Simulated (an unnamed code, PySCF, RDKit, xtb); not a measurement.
**C4H11FOSi: which of the isomers drawn lies lowest?**

A sample of isomers of C4H11FOSi is drawn. Aim: find which of them has the lowest free energy at 298.15 K, then its properties. The sample is small against all isomers, and the most stable one of this formula need not be in it.

The funnel: GFN2-xTB relaxations, single points with a density functional, relaxations at r2SCAN-D4/def2-SVP, harmonic vibrations (at GFN2-xTB), and a last energy at a higher level. All values are calculated.

## Step 1: Drawing up candidates

Isomers were taken from a list of plausible structures; this is a sample, not all of them. That gives 14 candidates.

```csv
label,SMILES,spin
c032,CO[Si@H](F)C(C)C,singlet
c060,CCO[Si](C)(C)F,singlet
c286,CC(C)[C@H](F)[SiH2]O,singlet
c310,CC[C@H](F)[SiH2]OC,singlet
c318,C[SiH2]OCCCF,singlet
c436,CCCCO[SiH2]F,singlet
c447,CCOC[C@H](F)[SiH3],singlet
c463,CO[C@](C)(F)[SiH2]C,singlet
c492,CCC[C@H](F)[SiH2]O,singlet
c540,CO[C@](C)([SiH3])CF,singlet
c591,CCO[C@H](F)[SiH2]C,singlet
c770,CC(C)(CF)O[SiH3],singlet
c862,CO[SiH2]C(C)(C)F,singlet
c880,CC(C)O[Si@H](C)F,singlet
```

Candidates are built by distance geometry, with a force field where one applies, in up to four conformers (letters a to d).

## Step 2: First filter: tight binding

All 52 starts are relaxed the same way. One of them, c447a (taken from a list of plausible isomers, embedded by distance geometry and MMFF94), in full:

File start.xyz:

```xyz
18
c447a
C      2.523517     1.224014     1.283480
C      1.616001     0.032815     1.095234
C     -0.474755    -0.679622     0.292925
C     -1.811022    -0.206130    -0.350003
F     -2.695355    -1.226556    -0.172265
O      0.400199     0.438621     0.528096
Si    -1.699431     0.145737    -2.149190
H      3.434975     1.008777     1.749862
H      2.682236     1.738183     0.366445
H      1.998918     2.020539     1.932302
H      1.458477    -0.422494     2.090092
H      2.144834    -0.720126     0.487866
H     -0.658276    -1.184208     1.284502
H      0.026532    -1.438593    -0.316165
H     -2.177194     0.677325     0.226712
H     -1.174829    -0.960784    -2.930532
H     -3.055938     0.577499    -2.653754
H     -0.798622     1.344586    -2.425780
```

Run with:

```
$ xtb start.xyz --gfn 2 --opt
```

The log of the run, cut to the lines that bear on the results:

```text
* xtb version 6.7.1
[...]
          :  # basis functions                  45          :
[...]
          :  # electrons                        44          :
[...]
          :  Hamiltonian                  GFN2-xTB          :
[...]
          :  net charge                          0          :
          :  unpaired electrons                  0          :
[...]
   *** convergence criteria satisfied after 11 iterations ***
[...]
   *** GEOMETRY OPTIMIZATION CONVERGED AFTER 32 ITERATIONS ***
[...]
   *** convergence criteria satisfied after 3 iterations ***
[...]
         ::                     SUMMARY                     ::
         :::::::::::::::::::::::::::::::::::::::::::::::::::::
         :: total energy             -24.694270215164 Eh    ::
         :: gradient norm              0.000198379978 Eh/a0 ::
         :: HOMO-LUMO gap              5.810201917239 eV    ::
         ::.................................................::
         :: SCC energy               -24.913859768132 Eh    ::
         :: -> isotropic ES            0.042399208219 Eh    ::
         :: -> anisotropic ES          0.003600223029 Eh    ::
         :: -> anisotropic XC         -0.001467229856 Eh    ::
         :: -> dispersion             -0.011430010660 Eh    ::
         :: repulsion energy           0.219589552968 Eh    ::
         :: add. restraining           0.000000000000 Eh    ::
         :: total charge               0.000000000000 e     ::
         :::::::::::::::::::::::::::::::::::::::::::::::::::::
[...]
        22        2.0000           -0.3938908             -10.7183 (HOMO)
        23                         -0.1803698              -4.9081 (LUMO)
[...]
          | TOTAL ENERGY              -24.694270215164 Eh   |
          | GRADIENT NORM               0.000198379978 Eh/α |
          | HOMO-LUMO GAP               5.810201917239 eV   |
           -------------------------------------------------
[...]
```

## Step 3: The minima found

52 of the 52 relaxations converged. 52 distinct structures remain, the lowest 22 here:

```
label  start          SMILES after     spin  energy (kcal/mol)
c436d  drawn          CCCCO[SiH2]F  singlet                0.0
c436a  drawn          CCCCO[SiH2]F  singlet                0.5
c436c  drawn          CCCCO[SiH2]F  singlet                0.8
c436b  drawn          CCCCO[SiH2]F  singlet                0.9
c880a  drawn      CC(C)O[Si@H](C)F  singlet                4.7
c880c  drawn      CC(C)O[Si@H](C)F  singlet                5.2
c880b  drawn      CC(C)O[Si@H](C)F  singlet                5.9
c032b  drawn      CO[Si@H](F)C(C)C  singlet               12.2
c032c  drawn      CO[Si@H](F)C(C)C  singlet               12.6
c032a  drawn      CO[Si@H](F)C(C)C  singlet               12.9
c060a  drawn        CCO[Si](C)(C)F  singlet               17.7
c060b  drawn        CCO[Si](C)(C)F  singlet               18.0
c770d  drawn      CC(C)(CF)O[SiH3]  singlet               36.4
c770b  drawn      CC(C)(CF)O[SiH3]  singlet               36.9
c770a  drawn      CC(C)(CF)O[SiH3]  singlet               37.2
c770c  drawn      CC(C)(CF)O[SiH3]  singlet               38.0
c286b  drawn  CC(C)[C@H](F)[SiH2]O  singlet               45.4
c286d  drawn  CC(C)[C@H](F)[SiH2]O  singlet               45.7
c286c  drawn  CC(C)[C@H](F)[SiH2]O  singlet               46.1
c286a  drawn  CC(C)[C@H](F)[SiH2]O  singlet               46.3
c492a  drawn    CCC[C@H](F)[SiH2]O  singlet               46.7
c492b  drawn    CCC[C@H](F)[SiH2]O  singlet               46.9
```

## Step 4: Single points on the low minima

A choice of the minima (the low ones first, few conformers of a pattern, up to a cap) and the lowest that fell apart get a single point at r2SCAN-D4/def2-SVP on the tight-binding geometry, and one at HF/STO-3G for comparison. The lowest singlets are also tried as triplets at the same geometry (label ending in t). Within 30 kcal/mol but not screened, among others: c436c, c436b, c880b, c032a. The first, c436d:

File input.yaml:

```yaml
crystal:
  periodic: [false, false, false]
  atoms:
    - {symbol: C, position_ang: [2.219303, -0.363773, 0.538029]}
    - {symbol: C, position_ang: [0.820240, -0.963026, 0.478502]}
    - {symbol: C, position_ang: [-0.216388, 0.065850, 0.032556]}
    - {symbol: C, position_ang: [-1.612320, -0.541747, -0.066881]}
    - {symbol: F, position_ang: [-2.015108, -3.301544, -2.723270]}
    - {symbol: O, position_ang: [-1.632462, -1.516446, -1.068615]}
    - {symbol: Si, position_ang: [-2.792200, -2.502381, -1.578821]}
    - {symbol: H, position_ang: [2.251532, 0.463097, 1.244819]}
    - {symbol: H, position_ang: [2.516553, 0.010064, -0.439122]}
    - {symbol: H, position_ang: [2.941730, -1.112837, 0.852688]}
    - {symbol: H, position_ang: [0.807583, -1.798894, -0.222011]}
    - {symbol: H, position_ang: [0.545401, -1.346414, 1.464191]}
    - {symbol: H, position_ang: [-0.248642, 0.897333, 0.739832]}
    - {symbol: H, position_ang: [0.060919, 0.458818, -0.947151]}
    - {symbol: H, position_ang: [-2.347555, 0.237596, -0.303503]}
    - {symbol: H, position_ang: [-1.895851, -0.994957, 0.891221]}
    - {symbol: H, position_ang: [-3.899072, -1.803628, -2.214334]}
    - {symbol: H, position_ang: [-3.200203, -3.475019, -0.576596]}
basis:
  gaussian: {orbitals: def2-SVP}
hamiltonian: {xc: {name: r2SCAN}, dispersion: d4}
scf: {lower_state_search: "off"}
```

Run with:

```
$ dft run input.yaml --threads 4 --pin off --max-ram 7830MiB --events-out events.jsonl --progress --plain --runs-dir runs
```

The log of the run, cut to the lines that bear on the results:

```text
Warning: RAYON_NUM_THREADS=4 ignored (pool sized by the plan → 4); use --threads N
Functional definition: r2SCAN
  name "r2SCAN"
[...]
1757 factors; their error is unknown
[...]
mean field -16956.47454643 eV, -623.1389460701 hartree, gradient 1.7e-6 eV, S^2 0.000000; 0 other end points of the search recorded, 0 dependent functions left out
reference -16956.47455952 eV, -623.1389465512 hartree; 33, 33 occupied and 124, 124 virtual orbitals, 1757 factors
Total energy: -16956.57358196 eV, -623.1425855586 hartree
Checks for a lower state left out: stability, starts, cluster_reference, orbital_swaps, neighbouring_geometries, increment
```

Run time: 2.2 s. Hardware: 4 threads of Arm Neoverse V1, shared host; peak memory 0.21 GiB.

Relative energies in kcal/mol, each column from its lowest structure that stays in one piece:

| label | SMILES | spin | GFN2-xTB | HF/STO-3G | r2SCAN-D4/def2-SVP |
| --- | --- | --- | --- | --- | --- |
| c060a | CCO[Si](C)(C)F | singlet | 17.7 | 0.0 | 0.0 |
| c060b | CCO[Si](C)(C)F | singlet | 18.0 | 1.1 | 2.7 |
| c880a | CC(C)O[Si@H](C)F | singlet | 4.7 | 11.9 | 8.5 |
| c880c | CC(C)O[Si@H](C)F | singlet | 5.2 | 12.8 | 11.3 |
| c032c | CO[Si@H](F)C(C)C | singlet | 12.6 | 18.7 | 19.2 |
| c032b | CO[Si@H](F)C(C)C | singlet | 12.2 | 18.7 | 19.4 |
| c436a | CCCCO[SiH2]F | singlet | 0.5 | 26.6 | 26.3 |
| c436d | CCCCO[SiH2]F | singlet | 0.0 | 26.5 | 27.7 |
| c060at | CCO[Si](C)(C)F | triplet | – | – | 181.7 |
| c880at | CC(C)O[Si@H](C)F | triplet | – | – | 190.8 |

Measured from c060a, GFN2-xTB misplaces c436d by 45 kcal/mol against r2SCAN-D4/def2-SVP, so minima dropped on its energies alone could hide the lowest isomer.

## Step 5: Third filter: density-functional geometries

3 candidates are relaxed at r2SCAN-D4/def2-SVP (chosen among the lowest in one piece, one conformer a pattern). The first, c060a:

File input.yaml:

```yaml
crystal:
  periodic: [false, false, false]
  atoms:
    - symbol: C
      position_ang: [-1.354598, 0.342824, 2.454452]
    - symbol: C
      position_ang: [-0.605167, 1.149764, 1.406617]
    - symbol: C
      position_ang: [2.505285, 0.965841, -0.426138]
    - symbol: C
      position_ang: [0.521559, -0.998493, -1.994073]
    - symbol: F
      position_ang: [0.206328, 1.835283, -1.765370]
    - symbol: O
      position_ang: [-0.288923, 0.318363, 0.315099]
    - symbol: Si
      position_ang: [0.724182, 0.539605, -0.922726]
    - symbol: H
      position_ang: [-1.628833, 0.982237, 3.288926]
    - symbol: H
      position_ang: [-2.254572, -0.082250, 2.018943]
    - symbol: H
      position_ang: [-0.729192, -0.468701, 2.816835]
    - symbol: H
      position_ang: [0.314005, 1.565409, 1.834142]
    - symbol: H
      position_ang: [-1.222180, 1.981548, 1.048440]
    - symbol: H
      position_ang: [3.134524, 1.120379, -1.296891]
    - symbol: H
      position_ang: [2.956137, 0.176298, 0.167745]
    - symbol: H
      position_ang: [2.539274, 1.879894, 0.161996]
    - symbol: H
      position_ang: [-0.514505, -1.136852, -2.284861]
    - symbol: H
      position_ang: [1.110749, -0.907710, -2.900158]
    - symbol: H
      position_ang: [0.842901, -1.895900, -1.477433]
basis:
  gaussian:
    orbitals: def2-SVP
hamiltonian:
  xc: {name: r2SCAN}
  dispersion: d4
scf:
  lower_state_search: "off"
relax:
  f_tol: 0.006
```

Run with:

```
$ dft run input.yaml --threads 4 --pin off --max-ram 7830MiB --events-out events.jsonl --progress --plain --runs-dir runs
```

The log of the run, cut to the lines that bear on the results:

```text
Warning: RAYON_NUM_THREADS=4 ignored (pool sized by the plan → 4); use --threads N
[...]
[... 2 set-up lines as earlier in the session ...]
[...]
1757 factors; their error is unknown
[...]
mean field -16957.67147747 eV, -623.1829324746 hartree, gradient 4.2e-6 eV, S^2 0.000000; 0 other end points of the search recorded, 0 dependent functions left out
[...]
reference -16957.67149006 eV, -623.1829329371 hartree; 33, 33 occupied and 124, 124 virtual orbitals, 1757 factors
[...]
Atom 14 at     2.377721     1.965451     0.107026 Å, force     0.000527     0.000665     0.000612 eV/Å
Atom 15 at    -0.432151    -1.287306    -2.234324 Å, force    -0.000327    -0.000460    -0.000207 eV/Å
Atom 16 at     1.121060    -0.831838    -2.983312 Å, force    -0.000130     0.000084     0.000128 eV/Å
Atom 17 at     1.096170    -1.883050    -1.542698 Å, force    -0.000187     0.000614    -0.000151 eV/Å
Dipole moment:     0.244959    -0.093532     0.195553 e Å
Checks for a lower state left out: stability, starts, cluster_reference, orbital_swaps, neighbouring_geometries, increment
```

Wall time 49 s (4 threads of Arm Neoverse V1, shared host); peak memory 0.22 GiB.

Energy change by step (eV): 0.0000, -0.0894, -0.1090, -0.1118, -0.1155, -0.1164, -0.1171, -0.1175, -0.1182, -0.1186, -0.1191, -0.1194, -0.1197, -0.1199, -0.1201, -0.1202, -0.1202, -0.1202.

After the run. Some bond lengths: C1–C2 1.513 Å, C2–O6 1.420 Å, C3–Si7 1.860 Å, C4–Si7 1.851 Å, F5–Si7 1.637 Å, O6–Si7 1.658 Å, C1–H8 1.101 Å, C1–H9 1.101 Å, C1–H10 1.101 Å, C2–H11 1.109 Å, C2–H12 1.108 Å, C3–H13 1.102 Å, C3–H14 1.102 Å, C3–H15 1.102 Å, C4–H16 1.101 Å, C4–H17 1.101 Å. Some angles: C1–C2–O6 109.2°, C2–O6–Si7 124.6°, C3–Si7–C4 114.8°, C3–Si7–F5 106.2°, C3–Si7–O6 112.0°, C4–Si7–F5 108.9°, C4–Si7–O6 107.0°, F5–Si7–O6 107.8°, C1–C2–H11 110.1°, C1–C2–H12 110.2°.

## Step 6: Ranking at r2SCAN-D4/def2-SVP

| label | spin | r2SCAN-D4/def2-SVP (kcal/mol) | r2SCAN-D4/def2-SVP, relaxed (kcal/mol) | time |
| --- | --- | --- | --- | --- |
| c060a | singlet | 0.0 | 0.0 | 49 s |
| c880a | singlet | 8.5 | 7.7 | 42 s |
| c032c | singlet | 19.2 | 18.9 | 45 s |

c060a: Some bond lengths: C1–C2 1.513 Å, C2–O6 1.420 Å, C3–Si7 1.860 Å, C4–Si7 1.851 Å, F5–Si7 1.637 Å, O6–Si7 1.658 Å, C1–H8 1.101 Å, C1–H9 1.101 Å, C1–H10 1.101 Å, C2–H11 1.109 Å, C2–H12 1.108 Å, C3–H13 1.102 Å, C3–H14 1.102 Å, C3–H15 1.102 Å, C4–H16 1.101 Å, C4–H17 1.101 Å. Some angles: C1–C2–O6 109.2°, C2–O6–Si7 124.6°, C3–Si7–C4 114.8°, C3–Si7–F5 106.2°, C3–Si7–O6 112.0°, C4–Si7–F5 108.9°, C4–Si7–O6 107.0°, F5–Si7–O6 107.8°, C1–C2–H11 110.1°, C1–C2–H12 110.2°.

c880a: Some bond lengths: C1–C2 1.521 Å, C2–C3 1.518 Å, C2–O6 1.434 Å, C4–Si7 1.848 Å, F5–Si7 1.634 Å, O6–Si7 1.651 Å, C1–H8 1.102 Å, C1–H9 1.100 Å, C1–H10 1.101 Å, C2–H11 1.111 Å, C3–H12 1.101 Å, C3–H13 1.100 Å, C3–H14 1.102 Å, Si7–H15 1.491 Å, C4–H16 1.101 Å, C4–H17 1.101 Å. Some angles: C1–C2–C3 113.0°, C1–C2–O6 109.6°, C3–C2–O6 107.6°, C2–O6–Si7 124.8°, C4–Si7–F5 109.0°, C4–Si7–O6 108.0°, F5–Si7–O6 109.4°, C1–C2–H11 109.0°, C3–C2–H11 108.8°, O6–C2–H11 108.9°.

c032c: Some bond lengths: C2–C3 1.535 Å, C2–C4 1.535 Å, C1–O6 1.413 Å, C2–Si7 1.864 Å, F5–Si7 1.634 Å, O6–Si7 1.652 Å, C1–H8 1.106 Å, C1–H9 1.101 Å, C1–H10 1.104 Å, Si7–H11 1.492 Å, C2–H12 1.108 Å, C3–H13 1.101 Å, C3–H14 1.103 Å, C3–H15 1.103 Å, C4–H16 1.103 Å, C4–H17 1.103 Å. Some angles: C3–C2–C4 112.1°, C3–C2–Si7 110.6°, C4–C2–Si7 110.6°, C1–O6–Si7 125.3°, C2–Si7–F5 108.6°, C2–Si7–O6 108.1°, F5–Si7–O6 108.9°, C2–C3–H13 111.6°, C2–C3–H14 110.9°, C2–C3–H15 110.8°.

## Step 7: Harmonic analysis of the finalists

The lowest few in one piece go on as finalists. In this search the thermal terms come from GFN2-xTB at its own nearest minimum. The first, c060a:

File start.xyz:

```xyz
18
c060a
C     -1.465898     0.442130     2.433456
C     -0.420253     1.020024     1.505162
C      2.403570     1.040564    -0.491569
C      0.614286    -1.016849    -2.023122
F     -0.030501     1.729492    -1.693127
O     -0.212437     0.124674     0.422550
Si     0.686065     0.472986    -0.926841
H     -1.641240     1.112184     3.289446
H     -2.416672     0.300229     1.897534
H     -1.139279    -0.537291     2.815328
H      0.530055     1.179679     2.053116
H     -0.748450     2.007473     1.125769
H      2.991696     1.253225    -1.398942
H      2.943232     0.275761     0.090092
H      2.377721     1.965451     0.107026
H     -0.432151    -1.287306    -2.234324
H      1.121060    -0.831838    -2.983312
H      1.096170    -1.883050    -1.542698
```

Run with:

```
$ xtb start.xyz --gfn 2 --ohess tight
```

The log of the run, cut to the lines that bear on the results:

```text
[...]
         ::                     SUMMARY                     ::
         :::::::::::::::::::::::::::::::::::::::::::::::::::::
         :: total energy             -24.800678062477 Eh    ::
         :: gradient norm              0.000118730348 Eh/a0 ::
         :: HOMO-LUMO gap              7.209716497093 eV    ::
         ::.................................................::
         :: SCC energy               -25.061301981031 Eh    ::
         :: -> isotropic ES            0.052225794056 Eh    ::
         :: -> anisotropic ES          0.004808206890 Eh    ::
         :: -> anisotropic XC          0.006267006863 Eh    ::
         :: -> dispersion             -0.010559316334 Eh    ::
         :: repulsion energy           0.260623918554 Eh    ::
         :: add. restraining           0.000000000000 Eh    ::
         :: total charge              -0.000000000000 e     ::
         :::::::::::::::::::::::::::::::::::::::::::::::::::::
[...]
          | TOTAL ENERGY              -24.800678062478 Eh   |
          | TOTAL ENTHALPY            -24.642659195181 Eh   |
          | TOTAL FREE ENERGY         -24.692247115068 Eh   |
          | GRADIENT NORM               0.000118728510 Eh/α |
[...]
```

## Step 8: Thermal terms of the finalists

As xtb prints them, at 298.15 K, with its own treatment of low modes:

```csv
label,SMILES,spin,lowest mode (cm⁻¹),zero-point (kcal/mol),G − E (kcal/mol)
c060a,CCO[Si](C)(C)F,singlet,25,91.5,68.0
c880a,CC(C)O[Si@H](C)F,singlet,19,91.0,68.4
c032c,CO[Si@H](F)C(C)C,singlet,32,91.5,69.0
```

## Step 9: The final energy

Each finalist gets a single point at CCSD(T)/def2-SVP + MP2/def2-TZVPP - MP2/def2-SVP.

c060a, CCSD(T)/def2-SVP:

File input.yaml:

```yaml
crystal:
  periodic: [false, false, false]
  atoms:
    - symbol: C
      position_ang: [-1.465898, 0.442130, 2.433456]
    - symbol: C
      position_ang: [-0.420253, 1.020024, 1.505162]
    - symbol: C
      position_ang: [2.403570, 1.040564, -0.491569]
    - symbol: C
      position_ang: [0.614286, -1.016849, -2.023122]
    - symbol: F
      position_ang: [-0.030501, 1.729492, -1.693127]
    - symbol: O
      position_ang: [-0.212437, 0.124674, 0.422550]
    - symbol: Si
      position_ang: [0.686065, 0.472986, -0.926841]
    - symbol: H
      position_ang: [-1.641240, 1.112184, 3.289446]
    - symbol: H
      position_ang: [-2.416672, 0.300229, 1.897534]
    - symbol: H
      position_ang: [-1.139279, -0.537291, 2.815328]
    - symbol: H
      position_ang: [0.530055, 1.179679, 2.053116]
    - symbol: H
      position_ang: [-0.748450, 2.007473, 1.125769]
    - symbol: H
      position_ang: [2.991696, 1.253225, -1.398942]
    - symbol: H
      position_ang: [2.943232, 0.275761, 0.090092]
    - symbol: H
      position_ang: [2.377721, 1.965451, 0.107026]
    - symbol: H
      position_ang: [-0.432151, -1.287306, -2.234324]
    - symbol: H
      position_ang: [1.121060, -0.831838, -2.983312]
    - symbol: H
      position_ang: [1.096170, -1.883050, -1.542698]
basis:
  gaussian: {orbitals: def2-SVP}
correlation: {method: ccsd_t, frozen_orbitals: {Si: 5, H: 0, O: 1, F: 1, C: 1}}
```

Run with:

```
$ dft run input.yaml --threads 4 --pin off --max-ram 7830MiB --events-out events.jsonl --progress --plain --runs-dir runs
```

The log of the run, cut to the lines that bear on the results:

```text
Warning: RAYON_NUM_THREADS=4 ignored (pool sized by the plan → 4); use --threads N
Functional definition: HF
  name "HF"
[...]
1582 factors; integrals over basis functions are off by at most 1.1e-3 eV
[...]
mean field -16895.65971508 eV, -620.9040422396 hartree, gradient 1.6e-6 eV, S^2 0.000000; 0 other end points of the search recorded, 0 dependent functions left out
11 core orbitals not correlated: weight in the atoms' cores, before any rotation towards them, 1.000 or more for the frozen orbitals, at most 0.000 for the correlated occupied ones
reference -16895.65971508 eV, -620.9040422396 hartree; 22, 22 occupied and 124, 124 virtual orbitals, 1582 factors
second order -28.26608940 eV of doubles, -0.00000000 eV of singles
cycle   1  -29.42253107 eV  change    -1.2e0 eV  update   1.1e-1
[...]
cycle   8  -30.26543355 eV  change    2.5e-5 eV  update   3.8e-5
perturbative correction -0.75449613 eV, -0.0277272212 hartree
Total energy: -16926.67964475 eV, -622.0440036292 hartree
```

Run time: 53 s. Hardware: 4 threads of Arm Neoverse V1, shared host; peak memory 1.6 GiB.

## Step 10: c060a at MP2/def2-TZVPP

Changes to input.yaml since step 9:

```diff
@@ -40,3 +40,8 @@
 basis:
-  gaussian: {orbitals: def2-SVP}
-correlation: {method: ccsd_t, frozen_orbitals: {Si: 5, H: 0, O: 1, F: 1, C: 1}}
+  gaussian:
+    orbitals: def2-TZVPP
+magnetization:
+  spin_polarized: false
+correlation:
+  method: mp2
+  frozen_orbitals: {Si: 5, H: 0, O: 1, F: 1, C: 1}
```

Run with:

```
$ dft run input.yaml --threads 4 --pin off --max-ram 7830MiB --events-out events.jsonl --progress --plain --runs-dir runs
```

The log of the run, cut to the lines that bear on the results:

```text
Warning: RAYON_NUM_THREADS=4 ignored (pool sized by the plan → 4); use --threads N
[... 2 set-up lines as earlier in the session ...]
[...]
2235 factors; integrals over basis functions are off by at most 1.1e-3 eV
[...]
mean field -16909.44220297 eV, -621.4105393274 hartree, gradient 8.3e-7 eV, S^2 0.000000; 0 other end points of the search recorded, 0 dependent functions left out
11 core orbitals not correlated: weight in the atoms' cores, before any rotation towards them, 1.000 or more for the frozen orbitals, at most 0.000 for the correlated occupied ones
reference -16909.44220297 eV, -621.4105393274 hartree; 22, 22 occupied and 349, 349 virtual orbitals, 2235 factors
second order -35.66518345 eV of doubles, -0.00000000 eV of singles
Total energy: -16945.10738641 eV, -622.7212106443 hartree
```

Wall time 11 s (4 threads of Arm Neoverse V1, shared host); peak memory 1.4 GiB.

[end of part 1 of 2]
